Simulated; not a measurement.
# Ba4As: one candidate of a structure search, part 2 of 2

Aim: relax a trial structure of Ba4As and see where it ends.

DFT PBE, scalar-relativistic, plane waves, PAW.

## Step 4: Relaxation on the finer mesh

The end of the coarse run is made exact in the group found at a tolerance of 0.06 Å and reduced to its primitive cell.

input.yaml reads:

```yaml
crystal:
  lattice:
    - [-3.9680114529, 3.9680114529, 3.9680114529]
    - [3.9680114529, -3.9680114529, 3.9680114529]
    - [3.9680114529, 3.9680114529, -3.9680114529]
  atoms:
    - { symbol: Ba, position: [0.4794815975, 0.4794815975, 0.4794815975] }
    - { symbol: Ba, position: [0.5205184025, 0.0, 0.0] }
    - { symbol: Ba, position: [0.0, 0.0, 0.5205184025] }
    - { symbol: Ba, position: [0.0, 0.5205184025, 0.0] }
    - { symbol: As, position: [0.0, 0.0, 0.0] }
basis:
  ecutwfc: 420
kpoints:
  mp_grid: { grid: [8, 8, 8] }
hamiltonian:
  xc: pbe
scf:
  occupations: { method: gaussian, width: 0.1 }
output:
  forces: true
  stress: true
  eigenvalues: true
  write_density: true
  write_potential: true
  elf: true
  volumetric_format: npy
relax:
  adjacent_minimum: "off"
  f_tol: 0.01
  max_steps: 80
  cell: { stress_tol: 0.05 }
```

The run is started by

```bash
> dft run input.yaml --threads 1 --pin off --max-ram 2048MiB --backend cpu --events-out ev --progress --plain --runs-dir out
```

Log:

```text
Warning: RAYON_NUM_THREADS=1 ignored (pool sized by the plan → 1); use --threads N
Engine: dft, aarch64-unknown-linux-gnu
Pseudopotentials: kind: paw
Pseudopotential: Ba, paw, valence charge 10, recommended cutoff 420 eV (normal), Ba.paw
Pseudopotential: As, paw, valence charge 15, recommended cutoff 420 eV (normal), As.paw
Functional definition: PBE
  parameter kappa = 0.804
  parameter beta = 0.06672455060314922
  exchange = pbe_x(kappa = kappa, mu = beta*pi^2/3)
  correlation = pbe_c(beta = beta)
Crystal: 5 atoms, lattice volume = 249.907 Å³
Basis set: ecut = 420 eV, 4897 PW (Γ), exchange–correlation on 96×96×96 points (8 copies of the dense FFT grid, shifted against one another)
Bands: 33, of which v1, the nominal top of the filled ones, is band 28 counted from 1 (27 counted from 0)
Symmetry: 24 space group operations
Space group: I-43m (ITA 217), of the structure as read, at distance tolerance 6.3e-5 Å
k-points: 29 of 512 (time reversal used)
Non-local potential: Ba, projectors of the file, l = 0: 3, l = 1: 2, l = 2: 2, l = 3: 2
Non-local potential: As, projectors of the file, l = 0: 2, l = 1: 2, l = 2: 3, l = 3: 1
PAW form: soft (Blöchl's): semilocal exchange-correlation on the pseudo side does not see the compensation charge
PAW one-centre angular grid: Ba, 194 points (default); XC on 64 Gauss nodes
PAW one-centre angular grid: As, 590 points (default); XC on 64 Gauss nodes
Initial density: superposition of atomic densities (neutral atoms: chi_scale 0, normalization atom), corrected by the library's trained network
Initial wavefunctions: pseudopotential atomic-orbital guess
Functional: x = pbe(κ = 0.804, μ = 0.2195149727645171), c = pbe(β = 0.06672455060314922)
SCF iter   1: F=—  HF=-28656.307890 eV  |F-HF|=—  |Δ(HF+E_count)|=         —  Δρ=1.70e-3  dr2=1.81e-2  ethr=1.77e-3  ⟨swp⟩=11.7  Hψ=5118  notcnv=0
preconditioner: auto → Kerker (q_TF=auto, 2.120 Å⁻¹)  [metal: Δε(μ)=0.015 eV  Ē_g=2.164 eV  σ=0.100 eV  W_gap=0.09  n_scr=42 (ndim 8)  ℏωp=7.8 eV  f_vac=0.000  D(μ)=5.03/eV (n_scr^D=18)]
SCF iter   2: F=—  HF=-28656.308838 eV  |F-HF|=—  |Δ(HF+E_count)|=   9.47e-4  Δρ=1.22e-3  dr2=9.89e-3  ethr=3.29e-5  ⟨swp⟩=1.9  Hψ=1320  notcnv=0
SCF iter   3: F=—  HF=-28656.308293 eV  |F-HF|=—  |Δ(HF+E_count)|=   5.44e-4  Δρ=4.46e-4  dr2=1.51e-3  ethr=1.80e-5  ⟨swp⟩=1.2  Hψ=952  notcnv=0
SCF iter   4: F=—  HF=-28656.308167 eV  |F-HF|=—  |Δ(HF+E_count)|=   1.27e-4  Δρ=1.03e-4  dr2=5.19e-5  ethr=2.75e-6  ⟨swp⟩=2.9  Hψ=1735  notcnv=0
SCF iter   5: F=—  HF=-28656.308091 eV  |F-HF|=—  |Δ(HF+E_count)|=   7.62e-5  Δρ=4.32e-5  dr2=9.30e-6  ethr=9.44e-8  ⟨swp⟩=2.0  Hψ=1746  notcnv=0
SCF iter   6: F=—  HF=-28656.308089 eV  |F-HF|=—  |Δ(HF+E_count)|=   1.32e-6  Δρ=1.94e-5  dr2=1.89e-6  ethr=1.69e-8  ⟨swp⟩=2.0  Hψ=1747  notcnv=0
SCF iter   7: F=—  HF=-28656.308089 eV  |F-HF|=—  |Δ(HF+E_count)|=   1.23e-7  Δρ=5.64e-6  dr2=1.39e-7  ethr=3.44e-9  ⟨swp⟩=2.0  Hψ=1110  notcnv=0
SCF iter   8: F=-28656.308089 eV  HF=-28656.308089 eV  |F-HF|=9.42e-10  |Δ(HF+E_count)|=   1.60e-8  Δρ=1.99e-6  dr2=1.88e-8  ethr=1.82e-10  ⟨swp⟩=14.0  Hψ=7680  notcnv=0
SCF 1 converged in 8 iterations: F = -28656.308089 eV  dr2 = 1.88e-8
relax step   1: F+E_penalty+E_count = -28656.30808916 eV  Δ(F+E_penalty+E_count) = +0.000e0 eV  max|allowed force component| = 4.918e-4 eV/Å  Δτ_max = 0.0000 Å  P = -0.143 GPa  Ω = 249.907 Å³  (8 SCF iters, dr2 threshold 1.00e-7 eV, accepted)
Crystal: 5 atoms, lattice volume = 248.669 Å³
Initial density: handed on by an earlier stage of this run
Initial wavefunctions: those handed on with the density
iter 1 solved again at ethr=1.35e-7 eV; its pass at ethr=3.10e-3 eV (dr2=7.43e-5 eV) is discarded
SCF iter   1: F=—  HF=-28656.309012 eV  |F-HF|=—  |Δ(HF+E_count)|=         —  Δρ=1.49e-4  dr2=1.04e-4  ethr=1.35e-7  ⟨swp⟩=3.0  Hψ=5324  notcnv=0
preconditioner: auto → Kerker (q_TF=auto, 2.122 Å⁻¹)  [metal: Δε(μ)=0.010 eV  Ē_g=2.157 eV  σ=0.100 eV  W_gap=0.06  n_scr=42 (ndim 8)  ℏωp=7.8 eV  f_vac=0.000  D(μ)=5.02/eV (n_scr^D=18)]
SCF iter   2: F=—  HF=-28656.308992 eV  |F-HF|=—  |Δ(HF+E_count)|=   2.03e-5  Δρ=6.94e-5  dr2=1.95e-5  ethr=1.35e-7  ⟨swp⟩=2.0  Hψ=1093  notcnv=0
SCF iter   3: F=—  HF=-28656.308918 eV  |F-HF|=—  |Δ(HF+E_count)|=   7.44e-5  Δρ=2.15e-5  dr2=1.17e-6  ethr=3.54e-8  ⟨swp⟩=2.0  Hψ=1729  notcnv=0
SCF iter   4: F=—  HF=-28656.308917 eV  |F-HF|=—  |Δ(HF+E_count)|=   3.71e-7  Δρ=9.01e-6  dr2=1.64e-7  ethr=2.13e-9  ⟨swp⟩=2.0  Hψ=1760  notcnv=0
SCF iter   5: F=-28656.308917 eV  HF=-28656.308917 eV  |F-HF|=1.14e-9  |Δ(HF+E_count)|=   5.03e-8  Δρ=1.27e-6  dr2=5.15e-9  ethr=9.27e-11  ⟨swp⟩=10.1  Hψ=7004  notcnv=0
SCF 2 converged in 5 iterations: F = -28656.308917 eV  dr2 = 5.15e-9
relax step   2: F+E_penalty+E_count = -28656.30891732 eV  Δ(F+E_penalty+E_count) = -8.282e-4 eV  max|allowed force component| = 2.869e-3 eV/Å  Δτ_max = 0.0005 Å  P = -0.063 GPa  Ω = 248.669 Å³  energy of the carried Pulay correction = +2.411e-5 eV  (5 SCF iters, dr2 threshold 5.10e-8 eV, accepted)
Crystal: 5 atoms, lattice volume = 247.525 Å³
iter 1 solved again at ethr=1.81e-7 eV; its pass at ethr=3.10e-3 eV (dr2=9.96e-5 eV) is discarded
SCF iter   1: F=—  HF=-28656.309365 eV  |F-HF|=—  |Δ(HF+E_count)|=         —  Δρ=1.81e-4  dr2=1.40e-4  ethr=1.81e-7  ⟨swp⟩=3.0  Hψ=5467  notcnv=0
preconditioner: auto → Kerker (q_TF=auto, 2.123 Å⁻¹)  [metal: Δε(μ)=0.008 eV  Ē_g=2.160 eV  σ=0.100 eV  W_gap=0.04  n_scr=42 (ndim 8)  ℏωp=7.8 eV  f_vac=0.000  D(μ)=5.00/eV (n_scr^D=18)]
SCF iter   2: F=—  HF=-28656.309340 eV  |F-HF|=—  |Δ(HF+E_count)|=   2.46e-5  Δρ=8.84e-5  dr2=2.97e-5  ethr=1.81e-7  ⟨swp⟩=2.0  Hψ=1087  notcnv=0
SCF iter   3: F=—  HF=-28656.309329 eV  |F-HF|=—  |Δ(HF+E_count)|=   1.09e-5  Δρ=2.57e-5  dr2=2.06e-6  ethr=5.40e-8  ⟨swp⟩=2.0  Hψ=1719  notcnv=0
SCF iter   4: F=—  HF=-28656.309264 eV  |F-HF|=—  |Δ(HF+E_count)|=   6.49e-5  Δρ=1.12e-5  dr2=3.43e-7  ethr=3.75e-9  ⟨swp⟩=2.0  Hψ=1756  notcnv=0
SCF iter   5: F=—  HF=-28656.309264 eV  |F-HF|=—  |Δ(HF+E_count)|=   7.13e-8  Δρ=2.01e-6  dr2=1.23e-8  ethr=6.24e-10  ⟨swp⟩=2.0  Hψ=1501  notcnv=0
SCF iter   6: F=-28656.309264 eV  HF=-28656.309264 eV  |F-HF|=5.75e-10  |Δ(HF+E_count)|=   3.71e-9  Δρ=4.11e-7  dr2=9.04e-10  ethr=1.82e-11  ⟨swp⟩=8.7  Hψ=6205  notcnv=0
SCF 3 converged in 6 iterations: F = -28656.309264 eV  dr2 = 9.04e-10
relax step   3: F+E_penalty+E_count = -28656.30926436 eV  Δ(F+E_penalty+E_count) = -3.470e-4 eV  max|allowed force component| = 4.264e-3 eV/Å  Δτ_max = 0.0044 Å  P = +0.003 GPa  Ω = 247.525 Å³  energy of the carried Pulay correction = +4.651e-5 eV  (6 SCF iters, dr2 threshold 1.00e-8 eV, accepted)
Crystal: 5 atoms, lattice volume = 247.051 Å³
iter 1 solved again at ethr=1.75e-7 eV; its pass at ethr=3.10e-3 eV (dr2=9.61e-5 eV) is discarded
SCF iter   1: F=—  HF=-28656.309587 eV  |F-HF|=—  |Δ(HF+E_count)|=         —  Δρ=2.11e-4  dr2=1.23e-4  ethr=1.75e-7  ⟨swp⟩=3.6  Hψ=5605  notcnv=0
preconditioner: auto → Kerker (q_TF=auto, 2.124 Å⁻¹)  [metal: Δε(μ)=0.010 eV  Ē_g=2.164 eV  σ=0.100 eV  W_gap=0.06  n_scr=42 (ndim 8)  ℏωp=7.8 eV  f_vac=0.000  D(μ)=4.97/eV (n_scr^D=18)]
SCF iter   2: F=—  HF=-28656.309570 eV  |F-HF|=—  |Δ(HF+E_count)|=   1.71e-5  Δρ=1.16e-4  dr2=3.62e-5  ethr=1.75e-7  ⟨swp⟩=2.0  Hψ=1078  notcnv=0
SCF iter   3: F=—  HF=-28656.309566 eV  |F-HF|=—  |Δ(HF+E_count)|=   4.06e-6  Δρ=2.42e-5  dr2=2.57e-6  ethr=6.58e-8  ⟨swp⟩=2.0  Hψ=1688  notcnv=0
SCF iter   4: F=—  HF=-28656.309495 eV  |F-HF|=—  |Δ(HF+E_count)|=   7.17e-5  Δρ=1.10e-5  dr2=5.39e-7  ethr=4.67e-9  ⟨swp⟩=2.0  Hψ=1751  notcnv=0
SCF iter   5: F=—  HF=-28656.309495 eV  |F-HF|=—  |Δ(HF+E_count)|=   3.34e-8  Δρ=2.62e-6  dr2=4.23e-8  ethr=9.79e-10  ⟨swp⟩=2.0  Hψ=1520  notcnv=0
SCF iter   6: F=—  HF=-28656.309495 eV  |F-HF|=—  |Δ(HF+E_count)|=   1.79e-9  Δρ=7.06e-7  dr2=4.90e-9  ethr=7.69e-11  ⟨swp⟩=2.7  Hψ=1620  notcnv=0
SCF iter   7: F=—  HF=-28656.309495 eV  |F-HF|=—  |Δ(HF+E_count)|=   1.10e-9  Δρ=2.35e-7  dr2=3.45e-10  ethr=8.91e-12  ⟨swp⟩=2.0  Hψ=1764  notcnv=0
SCF iter   8: F=-28656.309495 eV  HF=-28656.309495 eV  |F-HF|=0.00e0  |Δ(HF+E_count)|=  2.18e-11  Δρ=6.39e-8  dr2=1.01e-11  ethr=1.00e-12  ⟨swp⟩=7.4  Hψ=5567  notcnv=0
SCF 4 converged in 8 iterations: F = -28656.309495 eV  dr2 = 1.01e-11
relax step   4: F+E_penalty+E_count = -28656.30949472 eV  Δ(F+E_penalty+E_count) = -2.304e-4 eV  max|allowed force component| = 3.356e-3 eV/Å  Δτ_max = 0.0095 Å  P = +0.015 GPa  Ω = 247.051 Å³  energy of the carried Pulay correction = +5.582e-5 eV  (8 SCF iters, accepted)
Crystal: 5 atoms, lattice volume = 246.597 Å³
iter 1 solved again at ethr=6.85e-7 eV; its pass at ethr=3.10e-3 eV (dr2=3.77e-4 eV) is discarded
SCF iter   1: F=—  HF=-28656.309891 eV  |F-HF|=—  |Δ(HF+E_count)|=         —  Δρ=4.56e-4  dr2=4.57e-4  ethr=6.85e-7  ⟨swp⟩=4.5  Hψ=5888  notcnv=0
preconditioner: auto → Kerker (q_TF=auto, 2.125 Å⁻¹)  [metal: Δε(μ)=0.010 eV  Ē_g=2.159 eV  σ=0.100 eV  W_gap=0.05  n_scr=42 (ndim 8)  ℏωp=7.8 eV  f_vac=0.000  D(μ)=4.90/eV (n_scr^D=18)]
SCF iter   2: F=—  HF=-28656.309861 eV  |F-HF|=—  |Δ(HF+E_count)|=   3.00e-5  Δρ=2.58e-4  dr2=1.52e-4  ethr=6.85e-7  ⟨swp⟩=2.0  Hψ=1043  notcnv=0
SCF iter   3: F=—  HF=-28656.309859 eV  |F-HF|=—  |Δ(HF+E_count)|=   1.79e-6  Δρ=4.73e-5  dr2=1.00e-5  ethr=2.76e-7  ⟨swp⟩=2.0  Hψ=1687  notcnv=0
SCF iter   4: F=—  HF=-28656.309858 eV  |F-HF|=—  |Δ(HF+E_count)|=   1.40e-6  Δρ=2.26e-5  dr2=2.23e-6  ethr=1.82e-8  ⟨swp⟩=2.0  Hψ=1746  notcnv=0
SCF iter   5: F=—  HF=-28656.309787 eV  |F-HF|=—  |Δ(HF+E_count)|=   7.13e-5  Δρ=5.96e-6  dr2=2.04e-7  ethr=4.05e-9  ⟨swp⟩=2.0  Hψ=1499  notcnv=0
SCF iter   6: F=—  HF=-28656.309787 eV  |F-HF|=—  |Δ(HF+E_count)|=   1.25e-8  Δρ=1.61e-6  dr2=2.36e-8  ethr=3.72e-10  ⟨swp⟩=2.8  Hψ=1765  notcnv=0
SCF iter   7: F=—  HF=-28656.309787 eV  |F-HF|=—  |Δ(HF+E_count)|=   5.25e-9  Δρ=5.35e-7  dr2=2.21e-9  ethr=4.30e-11  ⟨swp⟩=2.0  Hψ=1111  notcnv=0
SCF iter   8: F=—  HF=-28656.309787 eV  |F-HF|=—  |Δ(HF+E_count)|=  9.46e-11  Δρ=1.48e-7  dr2=6.50e-11  ethr=4.02e-12  ⟨swp⟩=2.9  Hψ=1781  notcnv=0
SCF iter   9: F=-28656.309787 eV  HF=-28656.309787 eV  |F-HF|=1.09e-11  |Δ(HF+E_count)|=  5.09e-11  Δρ=2.76e-8  dr2=2.27e-12  ethr=1.00e-12  ⟨swp⟩=6.8  Hψ=4499  notcnv=0
SCF 5 converged in 9 iterations: F = -28656.309787 eV  dr2 = 2.27e-12
relax step   5: F+E_penalty+E_count = -28656.30978680 eV  Δ(F+E_penalty+E_count) = -2.921e-4 eV  max|allowed force component| = 8.899e-4 eV/Å  Δτ_max = 0.0223 Å  P = +0.005 GPa  Ω = 246.597 Å³  energy of the carried Pulay correction = +6.475e-5 eV  (9 SCF iters, accepted)
Initial wavefunctions: pseudopotential atomic-orbital guess (no wavefunctions were taken with the density)
iter 1 solved again at ethr=7.67e-8 eV; its pass at ethr=3.10e-3 eV (dr2=4.22e-5 eV) is discarded
SCF iter   1: F=—  HF=-28656.309793 eV  |F-HF|=—  |Δ(HF+E_count)|=         —  Δρ=3.69e-6  dr2=5.33e-9  ethr=7.67e-8  ⟨swp⟩=4.7  Hψ=8336  notcnv=0
eigensolver tolerance schedule: the retry pair's looser diagonalisation over-reported the residual by 7920.64 of it (diagonalisation noise at 0.24 of the residual, at the tolerance the schedule requests for it); recorded, not acted on — ethr = c·dr2/N_el stays at c = 1.0e-1
preconditioner: auto → Kerker (q_TF=auto, 2.125 Å⁻¹)  [metal: Δε(μ)=0.010 eV  Ē_g=2.162 eV  σ=0.100 eV  W_gap=0.05  n_scr=42 (ndim 8)  ℏωp=7.8 eV  f_vac=0.000  D(μ)=4.91/eV (n_scr^D=18)]
SCF iter   2: F=—  HF=-28656.309725 eV  |F-HF|=—  |Δ(HF+E_count)|=   6.86e-5  Δρ=2.18e-6  dr2=3.38e-9  ethr=9.69e-12  ⟨swp⟩=4.0  Hψ=2708  notcnv=0
SCF iter   3: F=—  HF=-28656.309725 eV  |F-HF|=—  |Δ(HF+E_count)|=   5.49e-9  Δρ=8.65e-7  dr2=4.77e-10  ethr=6.15e-12  ⟨swp⟩=2.0  Hψ=1099  notcnv=0
SCF iter   4: F=-28656.309725 eV  HF=-28656.309725 eV  |F-HF|=7.28e-12  |Δ(HF+E_count)|=  7.57e-10  Δρ=8.09e-8  dr2=1.13e-11  ethr=1.00e-12  ⟨swp⟩=5.7  Hψ=6032  notcnv=0
SCF 6 converged in 4 iterations: F = -28656.309725 eV  dr2 = 1.13e-11
relax step   6: F+E_penalty+E_count = -28656.30972487 eV  Δ(F+E_penalty+E_count) = +6.193e-5 eV  max|allowed force component| = 8.899e-4 eV/Å  Δτ_max = 0.0000 Å  P = +0.005 GPa  Ω = 246.597 Å³  stress off target by 4.68e-3 GPa  SCF on the basis re-selected at this cell (its energy is not comparable with the rows above)  (4 SCF iters)
basis re-selected at this cell: Δ(F+E_penalty+E_count) = +6.193e-5 eV, ΔP = -0.000 GPa vs the last step (what re-selecting the basis moved, of the pressure what is left beyond the Pulay correction that the steps carried, after the strain that the cell walked since its last selection, with what the two solves' SCF thresholds leave and, on support functions, any second-order correction that the steps lacked; it is no measure of the basis error at this ecutwfc). This SCF's stress stands 4.68e-3 GPa from its target on what of the cell is left free (relax.cell.stress_tol is 5.00e-2 GPa) and its largest allowed force component is 8.90e-4 eV/Å (relax.f_tol is 1.00e-2 eV/Å): within both
SCF converged after 4 iterations
Free energy (F): -28656.309725 eV
Harris-Foulkes:  -28656.309725 eV  (|F-HF|=7.28e-12)
Internal energy: -28656.285189 eV  (E = F + TS)
E sigma→0 (E₀):  -28656.297457 eV
Entropy (-TS):   -0.024536 eV (-4.907 meV/atom)
Fermi energy:    6.937365 eV
--- Per-component energies (eV) ---
  E_band       = -566.337194
  E_kinetic    = 773.718303
  E_local      = -4134.487066  (includes V_loc(G=0)·N_el)
  E_nonlocal   = -442.275352
  E_hartree    = 1883.405437
  E_xc         = -748.972757
  E_vxc        = -618.585012  (∫ρ·V_xc dr)
  E_paw        = -22738.813703  (= ΣΔE_a)
  E_vpaw       = 88.481026  (= ΣTr[D̂ρ^β])
  E_aug_tail   = 0.000001  (compensation charges beyond the density's cutoff)
  E_ewald      = -3248.860054
  E_smearing   = -0.024536  (= −TS)
  E_closure    = 0.000000  (closes the sum)
  Σ components = -28656.309725   (vs F -28656.309725, Δ=0.00e0)
--- Forces (eV/Å), atoms counted from 1 ---
  atom   1  Ba     0.00088991     0.00088991     0.00088991
  atom   2  Ba     0.00088991    -0.00088991    -0.00088991
  atom   3  Ba    -0.00088991    -0.00088991     0.00088991
  atom   4  Ba    -0.00088991     0.00088991    -0.00088991
  atom   5  As    -0.00000000     0.00000000    -0.00000000
  max |Σ_I F_I| component: 3.00e-18 eV/Å
--- Stress (GPa, compression-positive) ---
        0.004680      -0.000000       0.000000
       -0.000000       0.004680      -0.000000
        0.000000       0.000000       0.004680
  P = ⅓ Tr σ = 0.0047 GPa (0.047 kbar)
--- Band table (eV; the first three rows and the last of 29) ---
  k-point 0: bands = ["-27.7002", "-27.7002", "-27.7002", "-27.6951", "-27.6951", "-21.9631", "-21.8448", "-21.8448", "-21.8448", "-7.4519", "-7.4519", "-7.4519", "-7.4340", "-7.4340", "-7.4340", "-6.8253", "-6.8253", "-6.8253", "-6.7202", "-6.7202", "-6.6431", "-2.9719", "4.8386", "5.8876", "5.8876", "5.8876", "5.9903", "5.9903", "7.0717", "7.0717", "7.6793", "7.6793", "7.6793"]
  k-point 1: bands = ["-27.7002", "-27.7002", "-27.7002", "-27.6951", "-27.6951", "-21.9586", "-21.8493", "-21.8450", "-21.8449", "-7.4494", "-7.4473", "-7.4284", "-7.4280", "-7.4142", "-7.4037", "-6.8617", "-6.8511", "-6.8198", "-6.7485", "-6.7345", "-6.6613", "-2.9196", "4.9080", "5.6309", "5.7133", "5.7444", "6.1114", "6.1953", "7.1357", "7.1961", "7.7148", "7.7510", "7.8819"]
  k-point 2: bands = ["-27.7002", "-27.7002", "-27.7002", "-27.6951", "-27.6951", "-21.9457", "-21.8620", "-21.8454", "-21.8452", "-7.4579", "-7.4467", "-7.3868", "-7.3643", "-7.3411", "-7.3208", "-6.9569", "-6.9234", "-6.8287", "-6.8045", "-6.7938", "-6.6954", "-2.7918", "4.8459", "5.3842", "5.4868", "5.6131", "6.3746", "6.5253", "7.2864", "7.5337", "7.6368", "7.9203", "8.3227"]
  k-point 28: bands = ["-27.7002", "-27.7002", "-27.7002", "-27.6951", "-27.6951", "-21.9028", "-21.9028", "-21.9028", "-21.7893", "-7.6898", "-7.5580", "-7.5580", "-7.3358", "-7.3358", "-7.3358", "-6.7818", "-6.7818", "-6.7818", "-6.7245", "-6.7245", "-6.7245", "-2.2988", "4.2154", "4.2154", "4.2154", "6.6662", "6.6662", "6.6662", "7.7205", "7.7205", "7.7313", "7.7313", "7.7313"]
--- Relaxed structure (5 steps of the walk, 5 accepted, 1 SCFs on fresh bases) ---
  F+E_penalty+E_count = -28656.30972487 eV   max|allowed force component| = 8.899e-4 eV/Å   (the final SCF, on the basis selected at the relaxed cell)
  cell:  # Å, volume = 246.5971 Å³
    - [-3.950414386066595, 3.950414386066595, 3.950414386066595]
    - [3.950414386066595, -3.950414386066595, 3.950414386066595]
    - [3.950414386066595, 3.950414386066595, -3.950414386066595]
  atoms:
    - { symbol: Ba, position: [0.4848204244499047, 0.4848204244499047, 0.4848204244499047] }
    - { symbol: Ba, position: [0.5151795755500953, 0.0, 0.0] }
    - { symbol: Ba, position: [0.0, 0.0, 0.5151795755500953] }
    - { symbol: Ba, position: [0.0, 0.5151795755500953, 0.0] }
    - { symbol: As, position: [-2.513767942775647e-19, 1.1612514953039653e-19, -2.5957386365618268e-20] }
```

Run time: 2.5 min. Hardware: 1 thread of Arm Neoverse V2, shared host; peak memory 0.54 GiB.

The steps of the relaxation:

```csv
step,energy from step 1 (eV/cell),largest force component (eV/Å),pressure (GPa),volume (Å³)
1,0.0000,0.0005,-0.14,249.91
2,-0.0008,0.0029,-0.06,248.67
3,-0.0012,0.0043,0.00,247.52
4,-0.0014,0.0034,0.02,247.05
5,-0.0017,0.0009,0.00,246.60
6,-0.0016,0.0009,0.00,246.60
```

Step 1 is the start. Step 6 repeats the geometry before it on a plane-wave basis chosen anew for that cell, so its energy need not be comparable with the rows above.

Lengths and angles in the start's conventional setting:

|  | before | after | change |
| --- | --- | --- | --- |
| a (Å) | 7.936 | 7.901 | -0.4 % |
| b (Å) | 7.936 | 7.901 | -0.4 % |
| c (Å) | 7.936 | 7.901 | -0.4 % |
| volume (Å³/atom) | 49.98 | 49.32 | -1.3 % |
| shortest distance (Å) | 3.295 | 3.317 | +0.7 % |
| space group (0.01 Å) | I-43m | I-43m | same |

The run keeps the 24 symmetry operations of the start, so it could not have lowered the symmetry.

The maps below are laid out on this run's own conventional cell (a, b, c = 7.901, 7.901, 7.901 Å).

Density in a lattice plane of the grid's cell (edges 7.90 and 7.90 Å, at 0.242 of the third edge), which holds Ba.

Ten even steps from ' ' (0.04 e/Å³) to '@' (1.37 e/Å³):
```
                                                
          ........              ..::--::..      
      ..--**%%##==..          ..++%%@@@@**::    
      --%%@@%%@@@@==..        --%%%%++##@@++..  
    ..==@@##::==@@**..      ..==@@**..==@@**..  
      --%%@@++##@@++..        --%%@@%%@@@@==..  
      ..==%%@@@@**::          ..--**%%##==..    
        ..::--::..                ........      
                                                
                                                
                                                
        ........                ..::--::..      
      ..==##%%**--..          ::**@@@@%%==..    
    ..==@@@@%%@@%%--        ..++@@##++@@%%--    
    ..**@@==..**@@==..      ..**@@==::##@@==..  
    ..++@@##++%%%%--        ..==@@@@%%@@%%--    
      ::**@@@@%%++..          ..==##%%**--..    
        ..::--::..              ........        
                                                
                                                
```
Columns run along the first of these edges and rows up along the second, over one cell in 24 and 20 even steps from the bottom left corner. Atoms in the plane (fractional): Ba at (0.24, 0.24), Ba at (0.74, 0.26), Ba at (0.26, 0.74), Ba at (0.76, 0.76).

ELF in the same plane.

Ten even steps from '0' (0.02) to '9' (0.87):
```
442100000124542101110013
220025664211211257885101
000489999620002699999720
002898469950003995039950
003993007961003992007960
003896149950002898469950
001699999720000489999620
211257885201110025664211
542101110012331000000124
653100000123432100000135
542100000013321001110124
211246652001110258875211
002699998400002799999610
005996489820005994169830
006970029930016970039930
005993159930005996489820
002799999620002699998400
210158875211211146652002
431001110124542100000124
543100000135653100000134
```
Columns run along the first of these edges and rows up along the second, over one cell in 24 and 20 even steps from the bottom left corner. Atoms in the plane (fractional): Ba at (0.24, 0.24), Ba at (0.74, 0.26), Ba at (0.26, 0.74), Ba at (0.76, 0.76).

Both are smooth fields of the valence electrons: close to the nuclei they are not physical.

Maxima of ELF outside the ion cores: 0.74 beside As, off the lines to its neighbours, 1.3 Å from As; 0.68 between the atoms, 3.4 Å from Ba.

## Step 5: Outcome

What follows sums up all 2 parts. Changes of volume or cell count from the first structure of part 1.

| quantity | value |
| --- | --- |
| symmetry at the end (tolerance 0.05 Å) | space group I-43m (No. 217) |
| conventional cell | a = 7.901 Å, b = 7.901 Å, c = 7.901 Å, α = 90.00°, β = 90.00°, γ = 90.00° |
| volume | 49.32 Å³/atom |
| energy over the elements | -0.40 eV/atom |
| gap on the mesh | none (metal) |

The space group I-43m (No. 217) is kept, and the volume per atom grows by 11.4 % from the first guess. It lies below the elements, which doesn't yet make it stable: competing phases were not computed in this session. No finished test with a distortion of lower symmetry is shown, so the end may be a saddle point.
